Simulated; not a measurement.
# Alloy of AlAs and GaP (12 of 64 Al sites, 12 of 64 As sites exchanged), 128 atoms

How does this alloy cell relax, and what gap do PBEsol and HSE06 give?

Program: an electronic-structure code, PAW, plane waves. These are calculated values, not measurements.

**1. The system as built**

128 atoms (12 Ga, 52 Al, 52 As, 12 P); a = 15.922 Å, b = 15.922 Å, c = 15.922 Å, α = 60.00°, β = 60.00°, γ = 60.00°. All atoms were shaken off their sites by about 0.02 Å along each axis; atoms next to an added one may be pushed further to make room.

The runs, in order: (2) PBEsol cell relaxation at the single k point (½, ½, ½), on 1 × NVIDIA GB200 with 8 threads of Arm Neoverse-V2; (3) HSE06 single point at the Γ point alone, on 1 × NVIDIA GB200 with 8 threads of Arm Neoverse-V2.

**2. PBEsol relaxation of the cell and the positions**

Input file in.yaml:

```yaml
crystal:
  lattice:
    - [0.000000, 11.258665, 11.258665]
    - [11.258665, 0.000000, 11.258665]
    - [11.258665, 11.258665, 0.000000]
  atoms:
    - { symbol: Ga, position: [0.001467, 0.998478, 0.999495] }
    - { symbol: Ga, position: [0.748877, 0.750717, 0.249198] }
    - { symbol: Ga, position: [0.003471, 0.001200, 0.247095] }
    - { symbol: Ga, position: [0.246503, 0.250594, 0.999835] }
    - { symbol: Ga, position: [0.998807, 0.499961, 0.251308] }
    - { symbol: Ga, position: [0.500637, 0.000941, 0.746610] }
    - { symbol: Ga, position: [0.248302, 0.501217, 0.250875] }
    - { symbol: Ga, position: [0.249963, 0.000146, 0.750971] }
    - { symbol: Ga, position: [0.748417, 0.499203, 0.250723] }
    - { symbol: Ga, position: [0.748366, 0.002994, 0.749815] }
    - { symbol: Ga, position: [0.750173, 0.998598, 0.500296] }
    - { symbol: Ga, position: [0.499038, 0.252357, 0.750588] }
    - { symbol: Al, position: [0.499165, 0.002100, 0.002569] }
    - { symbol: Al, position: [0.001145, 0.498244, 0.001497] }
    - { symbol: Al, position: [0.999928, 0.999148, 0.498080] }
    - { symbol: Al, position: [0.251341, 0.252303, 0.248344] }
    - { symbol: Al, position: [0.500324, 0.498230, 0.999820] }
    - { symbol: Al, position: [0.498735, 0.000111, 0.501674] }
    - { symbol: Al, position: [0.750592, 0.249941, 0.247772] }
    - { symbol: Al, position: [0.998538, 0.503289, 0.499455] }
    - { symbol: Al, position: [0.249304, 0.752050, 0.247974] }
    - { symbol: Al, position: [0.250656, 0.248276, 0.750802] }
    - { symbol: Al, position: [0.502428, 0.498557, 0.499504] }
    - { symbol: Al, position: [0.749669, 0.248304, 0.750895] }
    - { symbol: Al, position: [0.248797, 0.753151, 0.747272] }
    - { symbol: Al, position: [0.750294, 0.753111, 0.748860] }
    - { symbol: Al, position: [0.497734, 0.001579, 0.251529] }
    - { symbol: Al, position: [0.750006, 0.248710, 0.000129] }
    - { symbol: Al, position: [0.253909, 0.749438, 0.998541] }
    - { symbol: Al, position: [0.996492, 0.000291, 0.751102] }
    - { symbol: Al, position: [0.250281, 0.249800, 0.498943] }
    - { symbol: Al, position: [0.499448, 0.502572, 0.247652] }
    - { symbol: Al, position: [0.751169, 0.749087, 0.001784] }
    - { symbol: Al, position: [0.749739, 0.251136, 0.500013] }
    - { symbol: Al, position: [0.000719, 0.502426, 0.750431] }
    - { symbol: Al, position: [0.249784, 0.751017, 0.498031] }
    - { symbol: Al, position: [0.499263, 0.501721, 0.749848] }
    - { symbol: Al, position: [0.751513, 0.749464, 0.500056] }
    - { symbol: Al, position: [0.001589, 0.249962, 0.997465] }
    - { symbol: Al, position: [0.248229, 0.999421, 0.250881] }
    - { symbol: Al, position: [0.501926, 0.251248, 0.998278] }
    - { symbol: Al, position: [0.748524, 0.999711, 0.251040] }
    - { symbol: Al, position: [0.998477, 0.751222, 0.999932] }
    - { symbol: Al, position: [0.001591, 0.247388, 0.503712] }
    - { symbol: Al, position: [0.499717, 0.752086, 0.000748] }
    - { symbol: Al, position: [0.499829, 0.248206, 0.502640] }
    - { symbol: Al, position: [0.998562, 0.750840, 0.501881] }
    - { symbol: Al, position: [0.253236, 0.500159, 0.749496] }
    - { symbol: Al, position: [0.497093, 0.752432, 0.500554] }
    - { symbol: Al, position: [0.749196, 0.496315, 0.750636] }
    - { symbol: Al, position: [0.251821, 0.999599, 0.002017] }
    - { symbol: Al, position: [0.749558, 0.000243, 0.002022] }
    - { symbol: Al, position: [0.998614, 0.250397, 0.249722] }
    - { symbol: Al, position: [0.248458, 0.499466, 0.000871] }
    - { symbol: Al, position: [0.249014, 0.001120, 0.501289] }
    - { symbol: Al, position: [0.500782, 0.250528, 0.248829] }
    - { symbol: Al, position: [0.748986, 0.503682, 0.999638] }
    - { symbol: Al, position: [0.998038, 0.750811, 0.248589] }
    - { symbol: Al, position: [0.996681, 0.251656, 0.750390] }
    - { symbol: Al, position: [0.251979, 0.496564, 0.502466] }
    - { symbol: Al, position: [0.497752, 0.750719, 0.250316] }
    - { symbol: Al, position: [0.749624, 0.501077, 0.497723] }
    - { symbol: Al, position: [0.002072, 0.748774, 0.748907] }
    - { symbol: Al, position: [0.500495, 0.750227, 0.750233] }
    - { symbol: As, position: [0.063896, 0.062635, 0.060417] }
    - { symbol: As, position: [0.562452, 0.061504, 0.064789] }
    - { symbol: As, position: [0.063217, 0.062310, 0.562478] }
    - { symbol: As, position: [0.313135, 0.311598, 0.312619] }
    - { symbol: As, position: [0.561815, 0.562119, 0.064061] }
    - { symbol: As, position: [0.562021, 0.063004, 0.561862] }
    - { symbol: As, position: [0.813642, 0.310258, 0.314424] }
    - { symbol: As, position: [0.063033, 0.560418, 0.562945] }
    - { symbol: As, position: [0.312249, 0.812377, 0.308792] }
    - { symbol: As, position: [0.313634, 0.313165, 0.811626] }
    - { symbol: As, position: [0.564823, 0.560520, 0.561216] }
    - { symbol: As, position: [0.812979, 0.812252, 0.314119] }
    - { symbol: As, position: [0.811994, 0.314303, 0.811068] }
    - { symbol: As, position: [0.310841, 0.810157, 0.814497] }
    - { symbol: As, position: [0.807913, 0.814709, 0.815936] }
    - { symbol: As, position: [0.062520, 0.060979, 0.313267] }
    - { symbol: As, position: [0.563154, 0.062056, 0.309269] }
    - { symbol: As, position: [0.812616, 0.310963, 0.062261] }
    - { symbol: As, position: [0.060757, 0.560923, 0.312954] }
    - { symbol: As, position: [0.313540, 0.813954, 0.062528] }
    - { symbol: As, position: [0.065589, 0.060820, 0.809851] }
    - { symbol: As, position: [0.313383, 0.311821, 0.560698] }
    - { symbol: As, position: [0.813295, 0.812421, 0.062319] }
    - { symbol: As, position: [0.564101, 0.057310, 0.813232] }
    - { symbol: As, position: [0.813649, 0.312586, 0.561222] }
    - { symbol: As, position: [0.061778, 0.563060, 0.813930] }
    - { symbol: As, position: [0.312262, 0.811684, 0.566124] }
    - { symbol: As, position: [0.563122, 0.562862, 0.810477] }
    - { symbol: As, position: [0.813058, 0.808701, 0.564001] }
    - { symbol: As, position: [0.063346, 0.311797, 0.060990] }
    - { symbol: As, position: [0.314425, 0.061579, 0.310537] }
    - { symbol: As, position: [0.560392, 0.312210, 0.064257] }
    - { symbol: As, position: [0.061606, 0.812902, 0.062242] }
    - { symbol: As, position: [0.561927, 0.813087, 0.061935] }
    - { symbol: As, position: [0.560241, 0.313835, 0.562334] }
    - { symbol: As, position: [0.811574, 0.065555, 0.813894] }
    - { symbol: As, position: [0.061978, 0.811581, 0.563562] }
    - { symbol: As, position: [0.314796, 0.560594, 0.811519] }
    - { symbol: As, position: [0.561757, 0.815040, 0.563407] }
    - { symbol: As, position: [0.812252, 0.561429, 0.813667] }
    - { symbol: As, position: [0.308465, 0.064217, 0.063859] }
    - { symbol: As, position: [0.812343, 0.064077, 0.062114] }
    - { symbol: As, position: [0.312144, 0.062726, 0.562694] }
    - { symbol: As, position: [0.562039, 0.311637, 0.313058] }
    - { symbol: As, position: [0.814028, 0.562189, 0.062796] }
    - { symbol: As, position: [0.062015, 0.814141, 0.310694] }
    - { symbol: As, position: [0.063378, 0.312274, 0.812697] }
    - { symbol: As, position: [0.562433, 0.813178, 0.313343] }
    - { symbol: As, position: [0.563566, 0.312165, 0.814924] }
    - { symbol: As, position: [0.813088, 0.563798, 0.560769] }
    - { symbol: As, position: [0.063547, 0.813709, 0.811266] }
    - { symbol: As, position: [0.562277, 0.811366, 0.813515] }
    - { symbol: P, position: [0.065121, 0.560560, 0.063325] }
    - { symbol: P, position: [0.311924, 0.311356, 0.062293] }
    - { symbol: P, position: [0.562410, 0.560550, 0.312028] }
    - { symbol: P, position: [0.810787, 0.063624, 0.313008] }
    - { symbol: P, position: [0.061022, 0.313029, 0.564072] }
    - { symbol: P, position: [0.313806, 0.561604, 0.312541] }
    - { symbol: P, position: [0.311187, 0.062438, 0.815612] }
    - { symbol: P, position: [0.813357, 0.562854, 0.311434] }
    - { symbol: P, position: [0.063429, 0.311439, 0.312425] }
    - { symbol: P, position: [0.311456, 0.564120, 0.063105] }
    - { symbol: P, position: [0.815741, 0.062647, 0.560973] }
    - { symbol: P, position: [0.309499, 0.561381, 0.565087] }
kpoints:
  mp_grid: { grid: [1, 1, 1], shift: [0.5, 0.5, 0.5] }
hamiltonian:
  xc: pbesol
scf:
  occupations: { method: fermi_dirac, width: 0.01 }
relax:
  f_tol: 0.03
  max_steps: 80
  escape_saddle: false
  adjacent_minimum: "off"
  cell: { fix: [shape] }
output:
  forces: true
  eigenvalues: true
  populations: true
```

Command:

```
$ dft run in.yaml --threads 8 --pin off --max-ram 118750MiB --runs-dir r --events-out ev --progress --plain --backend cuda --devices 0, --max-vram 170GiB
```

From the report of the run (the log itself wasn't saved):

| item | value |
| --- | --- |
| plane waves | 55849 |
| k points | 1 |
| bands | 704 |
| electrons | 1152 |
| SCF iterations of the last step | 6 |
| free energy (eV) | -331407.7375 |
| E at zero smearing (eV) | -331407.7375 |
| Fermi energy (eV) | 7.121 |
| largest force (eV/Å) | 0.026 on atom 8 |
| pressure (GPa) | 0.01 |

Run time: 6.8 s. Hardware: 1 × NVIDIA GB200 with 8 threads of Arm Neoverse-V2, shared host; peak host memory 2.7 GiB.

Step by step (solves on a freshly chosen basis count as rows, and their energies jump a little):

| accepted step | energy change (eV) | largest force component (eV/Å) | SCF cycles | pressure (GPa) |
| --- | --- | --- | --- | --- |
| 1 | 0.000 | 1.115 | 9 | 0.30 |
| 2 | -1.768 | 0.233 | 7 | 0.04 |
| 3 | -1.839 | 0.020 | 6 | 0.01 |
| 4 | -1.839 | 0.020 | 6 | 0.01 |

Largest shifts, less the median shift:

| atom | shift (Å) | dx | dy | dz |
| --- | --- | --- | --- | --- |
| Ga4 | 0.120 | 0.045 | 0.071 | 0.086 |
| Al44 | 0.119 | -0.017 | -0.069 | 0.095 |
| Al41 | 0.104 | 0.058 | -0.041 | -0.077 |
| Al20 | 0.104 | -0.076 | 0.058 | -0.043 |
| Al60 | 0.097 | 0.008 | -0.049 | 0.083 |
| Ga3 | 0.095 | 0.058 | -0.031 | -0.069 |
| Al43 | 0.095 | -0.049 | 0.069 | -0.043 |
| Al53 | 0.092 | 0.056 | 0.051 | 0.051 |

|  | before | after | change |
| --- | --- | --- | --- |
| a (Å) | 15.922 | 15.929 | +0.04 % |
| b (Å) | 15.922 | 15.929 | +0.04 % |
| c (Å) | 15.922 | 15.929 | +0.04 % |
| volume (Å³/atom) | 22.299 | 22.328 | +0.13 % |

Bonds in the relaxed cell, counted within a distance cut:

| pair | count | mean (Å) | spread (Å) | least | most |
| --- | --- | --- | --- | --- | --- |
| Al–As | 175 | 2.451 | 0.007 | 2.437 | 2.479 |
| Al–P | 33 | 2.388 | 0.007 | 2.375 | 2.405 |
| As–Ga | 33 | 2.452 | 0.008 | 2.438 | 2.473 |
| Ga–P | 15 | 2.387 | 0.008 | 2.376 | 2.403 |

At the single k point (½, ½, ½) the filled levels end at 6.195 eV and the empty ones begin at 8.041 eV, a spacing of 1.85 eV.

**3. HSE06 on the final geometry**

Input file in.yaml:

```yaml
crystal:
  lattice:
    - [0.000000, 11.263630, 11.263630]
    - [11.263630, 0.000000, 11.263630]
    - [11.263630, 11.263630, 0.000000]
  atoms:
    - { symbol: Ga, position: [0.000635, 0.999764, 0.999798] }
    - { symbol: Ga, position: [0.752256, 0.744922, 0.251752] }
    - { symbol: Ga, position: [0.996379, 0.001999, 0.251282] }
    - { symbol: Ga, position: [0.251377, 0.253160, 0.001100] }
    - { symbol: Ga, position: [0.998468, 0.498868, 0.248719] }
    - { symbol: Ga, position: [0.496651, 0.002095, 0.750474] }
    - { symbol: Ga, position: [0.253160, 0.502862, 0.247846] }
    - { symbol: Ga, position: [0.251584, 0.001098, 0.752490] }
    - { symbol: Ga, position: [0.746419, 0.502439, 0.254116] }
    - { symbol: Ga, position: [0.750648, 0.002097, 0.744939] }
    - { symbol: Ga, position: [0.752729, 0.003341, 0.497617] }
    - { symbol: Ga, position: [0.499718, 0.251027, 0.749608] }
    - { symbol: Al, position: [0.499905, 0.999886, 0.000249] }
    - { symbol: Al, position: [0.001934, 0.501373, 0.002490] }
    - { symbol: Al, position: [0.995214, 0.001490, 0.501840] }
    - { symbol: Al, position: [0.245640, 0.254783, 0.246513] }
    - { symbol: Al, position: [0.494038, 0.501428, 0.002635] }
    - { symbol: Al, position: [0.499635, 0.000481, 0.500117] }
    - { symbol: Al, position: [0.751534, 0.245972, 0.251954] }
    - { symbol: Al, position: [0.002501, 0.495374, 0.500456] }
    - { symbol: Al, position: [0.251131, 0.746039, 0.251082] }
    - { symbol: Al, position: [0.252052, 0.245093, 0.751331] }
    - { symbol: Al, position: [0.497329, 0.502705, 0.496625] }
    - { symbol: Al, position: [0.750154, 0.250676, 0.748861] }
    - { symbol: Al, position: [0.249933, 0.749723, 0.750353] }
    - { symbol: Al, position: [0.749102, 0.751635, 0.749363] }
    - { symbol: Al, position: [0.500558, 0.999310, 0.250034] }
    - { symbol: Al, position: [0.749696, 0.250282, 0.999582] }
    - { symbol: Al, position: [0.251458, 0.744549, 0.001846] }
    - { symbol: Al, position: [0.000930, 0.999457, 0.749777] }
    - { symbol: Al, position: [0.245291, 0.252629, 0.500509] }
    - { symbol: Al, position: [0.497846, 0.502904, 0.252775] }
    - { symbol: Al, position: [0.749542, 0.750137, 0.000030] }
    - { symbol: Al, position: [0.751139, 0.245894, 0.501569] }
    - { symbol: Al, position: [0.001177, 0.499495, 0.750001] }
    - { symbol: Al, position: [0.251096, 0.745646, 0.501281] }
    - { symbol: Al, position: [0.499361, 0.500407, 0.749518] }
    - { symbol: Al, position: [0.750559, 0.749830, 0.499908] }
    - { symbol: Al, position: [0.000365, 0.250422, 0.999775] }
    - { symbol: Al, position: [0.249542, 0.998759, 0.250546] }
    - { symbol: Al, position: [0.494050, 0.252130, 0.002316] }
    - { symbol: Al, position: [0.752059, 0.001095, 0.252290] }
    - { symbol: Al, position: [0.001705, 0.743995, 0.002654] }
    - { symbol: Al, position: [0.003421, 0.253816, 0.495565] }
    - { symbol: Al, position: [0.499522, 0.750040, 0.000078] }
    - { symbol: Al, position: [0.499286, 0.249797, 0.500368] }
    - { symbol: Al, position: [0.999675, 0.749678, 0.500033] }
    - { symbol: Al, position: [0.252290, 0.501096, 0.744715] }
    - { symbol: Al, position: [0.500241, 0.749457, 0.499928] }
    - { symbol: Al, position: [0.749291, 0.500232, 0.749940] }
    - { symbol: Al, position: [0.251291, 0.001065, 0.995852] }
    - { symbol: Al, position: [0.750281, 0.999065, 0.000577] }
    - { symbol: Al, position: [0.000590, 0.252804, 0.252117] }
    - { symbol: Al, position: [0.247296, 0.498196, 0.005945] }
    - { symbol: Al, position: [0.249322, 0.000038, 0.500187] }
    - { symbol: Al, position: [0.498643, 0.250818, 0.250816] }
    - { symbol: Al, position: [0.749199, 0.499702, 0.001645] }
    - { symbol: Al, position: [0.000049, 0.749160, 0.250203] }
    - { symbol: Al, position: [0.001709, 0.251360, 0.744865] }
    - { symbol: Al, position: [0.253073, 0.502700, 0.496800] }
    - { symbol: Al, position: [0.501877, 0.744516, 0.251828] }
    - { symbol: Al, position: [0.751563, 0.501019, 0.494356] }
    - { symbol: Al, position: [0.999870, 0.749841, 0.749777] }
    - { symbol: Al, position: [0.499376, 0.750451, 0.749915] }
    - { symbol: As, position: [0.062666, 0.062462, 0.062799] }
    - { symbol: As, position: [0.561750, 0.063751, 0.062363] }
    - { symbol: As, position: [0.061448, 0.064732, 0.561222] }
    - { symbol: As, position: [0.310130, 0.314551, 0.311582] }
    - { symbol: As, position: [0.560466, 0.562378, 0.064278] }
    - { symbol: As, position: [0.563654, 0.062339, 0.562216] }
    - { symbol: As, position: [0.812035, 0.313110, 0.313394] }
    - { symbol: As, position: [0.064491, 0.561551, 0.561329] }
    - { symbol: As, position: [0.313637, 0.809680, 0.313265] }
    - { symbol: As, position: [0.312249, 0.312367, 0.812454] }
    - { symbol: As, position: [0.562737, 0.561927, 0.560716] }
    - { symbol: As, position: [0.812664, 0.812392, 0.312539] }
    - { symbol: As, position: [0.813596, 0.312534, 0.811466] }
    - { symbol: As, position: [0.311970, 0.812515, 0.813688] }
    - { symbol: As, position: [0.811997, 0.813984, 0.811674] }
    - { symbol: As, position: [0.060610, 0.064005, 0.313773] }
    - { symbol: As, position: [0.563531, 0.062729, 0.312433] }
    - { symbol: As, position: [0.812379, 0.311606, 0.063782] }
    - { symbol: As, position: [0.063749, 0.560806, 0.311616] }
    - { symbol: As, position: [0.311912, 0.811847, 0.062642] }
    - { symbol: As, position: [0.063564, 0.063089, 0.811725] }
    - { symbol: As, position: [0.311359, 0.313574, 0.562483] }
    - { symbol: As, position: [0.813447, 0.810276, 0.063682] }
    - { symbol: As, position: [0.562419, 0.063053, 0.811562] }
    - { symbol: As, position: [0.814511, 0.312612, 0.560160] }
    - { symbol: As, position: [0.063634, 0.562082, 0.813264] }
    - { symbol: As, position: [0.312362, 0.811624, 0.562346] }
    - { symbol: As, position: [0.560965, 0.562644, 0.814000] }
    - { symbol: As, position: [0.812186, 0.814889, 0.561367] }
    - { symbol: As, position: [0.063267, 0.313307, 0.063545] }
    - { symbol: As, position: [0.311422, 0.065059, 0.311482] }
    - { symbol: As, position: [0.560707, 0.313366, 0.062751] }
    - { symbol: As, position: [0.063320, 0.810901, 0.062327] }
    - { symbol: As, position: [0.562016, 0.811750, 0.063690] }
    - { symbol: As, position: [0.562230, 0.313679, 0.561644] }
    - { symbol: As, position: [0.812661, 0.062476, 0.811674] }
    - { symbol: As, position: [0.062649, 0.812654, 0.562208] }
    - { symbol: As, position: [0.310971, 0.561240, 0.815340] }
    - { symbol: As, position: [0.562534, 0.812536, 0.562347] }
    - { symbol: As, position: [0.812444, 0.562989, 0.812627] }
    - { symbol: As, position: [0.311740, 0.064112, 0.061642] }
    - { symbol: As, position: [0.812728, 0.062192, 0.063585] }
    - { symbol: As, position: [0.311102, 0.063699, 0.563749] }
    - { symbol: As, position: [0.562591, 0.313700, 0.312598] }
    - { symbol: As, position: [0.812521, 0.562032, 0.064863] }
    - { symbol: As, position: [0.062370, 0.812938, 0.312322] }
    - { symbol: As, position: [0.063865, 0.311204, 0.811513] }
    - { symbol: As, position: [0.563788, 0.810309, 0.312272] }
    - { symbol: As, position: [0.561676, 0.312731, 0.813730] }
    - { symbol: As, position: [0.813660, 0.561357, 0.561243] }
    - { symbol: As, position: [0.062167, 0.811157, 0.814045] }
    - { symbol: As, position: [0.561123, 0.814010, 0.812365] }
    - { symbol: P, position: [0.063206, 0.560407, 0.065367] }
    - { symbol: P, position: [0.310488, 0.314631, 0.063522] }
    - { symbol: P, position: [0.562305, 0.561932, 0.313302] }
    - { symbol: P, position: [0.812904, 0.062343, 0.314073] }
    - { symbol: P, position: [0.062475, 0.312490, 0.561433] }
    - { symbol: P, position: [0.313493, 0.562606, 0.312536] }
    - { symbol: P, position: [0.313552, 0.062059, 0.812239] }
    - { symbol: P, position: [0.813879, 0.561648, 0.311043] }
    - { symbol: P, position: [0.061977, 0.315354, 0.311358] }
    - { symbol: P, position: [0.310780, 0.561219, 0.064356] }
    - { symbol: P, position: [0.812059, 0.062641, 0.561964] }
    - { symbol: P, position: [0.313503, 0.562517, 0.560516] }
kpoints:
  mp_grid: { grid: [1, 1, 1] }
hamiltonian:
  xc: hse06
scf:
  occupations: { method: fermi_dirac, width: 0.01 }
output:
  forces: true
  eigenvalues: true
  populations: true
  eigenstates: { kpoints: [[0, 0, 0]], e_range: [-6.0, 6.0], localisation: true }
```

Command:

```
$ dft run in.yaml --threads 8 --pin off --max-ram 118750MiB --runs-dir r --events-out ev --progress --plain --backend cuda --devices 0, --max-vram 170GiB
```

Only the run's report was kept, not its log:

| item | value |
| --- | --- |
| plane waves | 55849 |
| k points | 1 |
| bands | 704 |
| electrons | 1152 |
| SCF iterations | 20 |
| outer exchange loops | 2 |
| free energy (eV) | -335089.9710 |
| E at zero smearing (eV) | -335089.9710 |
| Fermi energy (eV) | 7.057 |
| largest force (eV/Å) | 0.095 on atom 123 |

It took 1.8 min on 1 × NVIDIA GB200 with 8 threads of Arm Neoverse-V2, shared host; peak host memory 11 GiB.

Top filled level 6.033 eV, lowest empty level 8.075 eV: 2.04 eV apart at the Γ point alone.

Frontier states and how far they spread:

| level (eV) | spin | filling | atoms sharing it | main element | its share | largest atom |
| --- | --- | --- | --- | --- | --- | --- |
| -0.45 | both | 2.00 | 54.5 | As | 0.68 | – |
| -0.02 | both | 2.00 | 96.5 | As | 0.65 | – |
| -0.01 | both | 2.00 | 93.8 | As | 0.66 | – |
| 0.00 | both | 2.00 | 93.2 | As | 0.66 | – |
| 2.04 | both | 0.00 | 114.1 | Al | 0.55 | – |
| 2.09 | both | 0.00 | 115.7 | Al | 0.55 | – |
| 2.13 | both | 0.00 | 114.4 | Al | 0.55 | – |
| 2.45 | both | 0.00 | 49.0 | Al | 0.30 | – |

Forces by HSE06 reach 0.10 eV/Å at most on these atoms (on P123).

**4. Summary of results**

```
             level           time   k points  top filled to lowest empty (eV)
PBEsol, relaxation    6.8 s (GPU)  (½, ½, ½)                             1.85
             HSE06  1.8 min (GPU)          Γ                             2.04
```

```
     quantity                                                                         value
   relaxation                                              4 recorded steps, 1.84 eV gained
largest shift                                                 0.12 Å (Ga4 and others alike)
 relaxed cell  a = 15.929 Å, b = 15.929 Å, c = 15.929 Å, α = 60.00°, β = 60.00°, γ = 60.00°
   mean bonds                            Al–As 2.451, Al–P 2.388, As–Ga 2.452, Ga–P 2.387 Å
```

**In words.** Relaxation gains 1.84 eV, with shifts up to 0.12 Å (Ga4 and others alike), while the volume changes by +0.1 %. Part of this undoes the random shake of the start. The mean lengths of the listed bonds run from Ga–P 2.39 Å to As–Ga 2.45 Å. The relaxation ran on other k points, so part of any difference from the later rows can come from the mesh. Spin–orbit coupling is left out, which matters for the band edges of the heavier elements here. With one k point the spacing samples only the states that fold onto it, so it can exceed the gap over the zone.
